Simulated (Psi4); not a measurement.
# CHAgO (Ag(CO)H), run twice

Aim: energy and one-electron properties of CHAgO (Ag(CO)H) at r2SCAN-3c/def2-mTZVPP (core potential).

The results are computed with Psi4 1.11.

### Step 1. The system as given

CHAgO has 4 atoms, charge 0, and is taken as a singlet. As SMILES, `[H][Ag]<-[C-]#[O+]`. The shape comes from GFN2-xTB, which is rough for such elements, and wasn't checked as a minimum.

Bond lengths: Ag1–C2 1.986 Å, C2–O3 1.136 Å, Ag1–H4 1.567 Å. Angles: Ag1–C2–O3 135.9°, C2–Ag1–H4 144.3°.

### Step 2. First attempt

job.py

```python
import psi4

psi4.set_memory(1600000000)
psi4.set_num_threads(1)
psi4.core.set_output_file('run.log', False)

mol = psi4.geometry("""
Ag    -0.160850     0.606380    -0.747860
C     -0.054510     0.130900     1.177690
O      0.263910    -0.780880     1.776390
H     -0.048550     0.043600    -2.206220
no_reorient
no_com
""")

psi4.set_options(dict(scf_type='pk', dft_radial_points=12, dft_spherical_points=6, maxiter=60))

E, wfn = psi4.energy('r2scan-3c', return_wfn=True)
psi4.oeprop(wfn, 'WIBERG_LOWDIN_INDICES', 'MULTIPOLE(3)')
print(f'total energy {E:.8f} hartree = {E * 27.211386:.5f} eV')
for k, v in sorted(psi4.core.scalar_variables().items()):
    print(f'{k:45s} {v:18.10f}')
```

Run with:

```console
$ python job.py
```

run.log:

```text
=> Loading Basis Set <=

    Name: DEF2-MTZVPP
    Role: ORBITAL
    Keyword: BASIS

    !!!  WARNING: ECP capability is in beta. Please check occupations closely.  !!!

   => R2SCAN3C: Empirical Dispersion <=

        a1 =       0.420000
        a2 =       5.650000
       alp =      16.000000
        s6 =       1.000000
        s8 =       0.000000
        s9 =       2.000000
        ga =       2.000000
        gc =       1.000000
        wf =       6.000000

         ---------------------------------------------------------
                                   SCF
                              RKS Reference
                        1 Threads,   1525 MiB Core
         ---------------------------------------------------------

  ==> Geometry <==

    Molecular point group: c1
    Full point group: C1

    Geometry (in Angstrom), charge = 0, multiplicity = 1:

[... 89 lines left out ...]
    Weights Tolerance      =       1.00E-15
[... 45 lines left out ...]
  ==> Iterations <==

                        Total Energy        Delta E     RMS |[F,P]|

   @RKS iter SAD:  -259.73816729407736   -2.59738e+02   0.00000e+00
   @RKS iter   1:  -259.06517051127094    6.72997e-01   3.57462e-02 DIIS/ADIIS
   @RKS iter   2:  -222.77488586969710    3.62903e+01   8.21717e-02 DIIS/ADIIS
   @RKS iter   3:  -262.93752273444318   -4.01626e+01   1.88503e-02 DIIS/ADIIS
   @RKS iter   4:  -262.80058237511525    1.36940e-01   2.13738e-02 DIIS/ADIIS
   @RKS iter   5:  -265.36725132290701   -2.56667e+00   5.49535e-03 DIIS/ADIIS
   @RKS iter   6:  -265.36708567756244    1.65645e-04   5.00461e-03 DIIS/ADIIS
   @RKS iter   7:  -265.40583012836203   -3.87445e-02   4.77351e-03 DIIS/ADIIS
   @RKS iter   8:  -265.45067395953197   -4.48438e-02   3.68073e-03 DIIS/ADIIS
   @RKS iter   9:  -265.51395147377696   -6.32775e-02   2.21570e-03 DIIS/ADIIS
[... 41 lines of further cycles ...]
   @RKS iter  51:  -265.48262106224746   -5.44362e-02   3.64026e-03 DIIS/ADIIS
   @RKS iter  52:  -265.34087436367406    1.41747e-01   5.26469e-03 DIIS/ADIIS
   @RKS iter  53:  -265.35836254021223   -1.74882e-02   5.12230e-03 DIIS/ADIIS
   @RKS iter  54:  -265.36011942095780   -1.75688e-03   5.11538e-03 DIIS/ADIIS
   @RKS iter  55:  -265.49871974148238   -1.38600e-01   3.34108e-03 DIIS/ADIIS
   @RKS iter  56:  -265.55442567286400   -5.57059e-02   1.69143e-03 DIIS/ADIIS
   @RKS iter  57:  -265.56526267851524   -1.08370e-02   9.97239e-04 DIIS/ADIIS
   @RKS iter  58:  -265.55258467243601    1.26780e-02   1.57978e-03 DIIS/ADIIS
   @RKS iter  59:  -265.44681272592692    1.05772e-01   3.98468e-03 DIIS/ADIIS
   @RKS iter  60:  -265.54615186331802   -9.93391e-02   1.92054e-03 DIIS/ADIIS

PsiException: Could not converge SCF iterations in 60 iterations.

  Failed to converge.
```

On the terminal:

```text
Traceback (most recent call last):
  File "job.py", line 18, in <module>
    E, wfn = psi4.energy('r2scan-3c', return_wfn=True)
psi4.driver.p4util.exceptions.SCFConvergenceError: Could not converge SCF iterations in 60 iterations.
```

It took 6.6 s on 1 thread of Intel Xeon Platinum 8488C (Sapphire Rapids), shared host; peak memory 0.28 GiB.

### Step 3. Reading the log

No converged result was reached.

The log says `psi4.driver.p4util.exceptions.SCFConvergenceError: Could not converge SCF iterations in 60 iterations.`. The cause is that the grid is far too coarse. 

### Step 4. The mended input

run.py

```python
import psi4

psi4.set_memory(1600000000)
psi4.set_num_threads(1)
psi4.core.set_output_file('chago.out', False)

mol = psi4.geometry("""
0 1
Ag    -0.160850     0.606380    -0.747860
C     -0.054510     0.130900     1.177690
O      0.263910    -0.780880     1.776390
H     -0.048550     0.043600    -2.206220
units angstrom
no_reorient
no_com
""")

psi4.set_options({
    'scf_type': 'pk',
})

energy_value, wavefunction = psi4.energy("r2scan-3c", molecule=mol, return_wfn=True)
psi4.oeprop(wavefunction, "WIBERG_LOWDIN_INDICES", "MULTIPOLE(3)")
print(f'total energy {energy_value:.8f} hartree = {energy_value * 27.211386:.5f} eV')
```

Run with:

```console
$ python run.py
```

chago.out:

```text
[...]
    !!!  WARNING: ECP capability is in beta. Please check occupations closely.  !!!
[...]
  Running in c1 symmetry.
[...]
  Nuclear repulsion =   88.743878538764264
[...]
  Multiplicity = 1
[...]
  Nalpha       = 17
  Nbeta        = 17
[...]
    Number of basis functions: 81
[...]
   @RKS iter   1:  -260.65880425859092   -2.91549e-01   9.98989e-03 DIIS/ADIIS
[...]
   @RKS iter   9:  -260.92190112047859   -7.72404e-08   9.67241e-07 DIIS
[...]
    Orbital Energies [Eh]
    ---------------------
    Doubly Occupied:
       1A    -19.078491     2A    -10.188367     3A     -3.731025
       4A     -2.334361     5A     -2.320259     6A     -2.318443
       7A     -1.147956     8A     -0.576322     9A     -0.487276
      10A     -0.470289    11A     -0.454359    12A     -0.365992
      13A     -0.336229    14A     -0.322028    15A     -0.321372
      16A     -0.305959    17A     -0.231091
[...]
  @RKS Final Energy:  -260.92190112047859
   => Energetics <=
    Nuclear Repulsion Energy =             88.7438785387642639
    One-Electron Energy =                -591.2059144392650296
    Two-Electron Energy =                 269.9191284331961356
    DFT Exchange-Correlation Energy =     -28.3813798208435628
    Empirical Dispersion Energy =           0.0023861676696073
    VV10 Nonlocal Energy =                  0.0000000000000000
    Total Energy =                       -260.9219011204785943
[...]
 Multipole Moments:
 ------------------------------------------------------------------------------------
     Multipole            Electronic (a.u.)      Nuclear  (a.u.)        Total (a.u.)
 ------------------------------------------------------------------------------------
 L = 1.  Multiply by 2.5417464519 to convert [e a0] to [Debye]
 Dipole X            :          2.4125831           -2.4953456           -0.0827624
 Dipole Y            :        -11.1549343           11.5333387            0.3784044
 Dipole Z            :         -8.2793543            9.1872815            0.9079272
 Magnitude           :                                                    0.9871024
 L = 2.  Multiply by 1.3450342976 to convert [e a0^2] to [Debye ang]
 Quadrupole XX       :        -26.9463370            3.8173068          -23.1290302
 Quadrupole XY       :         12.7171040          -12.6657581            0.0513459
[...]
```

On the terminal:

```text
total energy -260.92190112 hartree = -7100.04657 eV
```

Wall time 11 s (1 thread of Intel Xeon Platinum 8488C (Sapphire Rapids), shared host); peak memory 0.71 GiB.

### Step 5. Outcome

At r2SCAN-3c/def2-mTZVPP (core potential):

```
     quantity          value
 total energy  -260.92190 Eh
dipole moment         2.51 D
  HOMO energy       -6.29 eV
  LUMO energy       -2.85 eV
HOMO–LUMO gap        3.43 eV
```
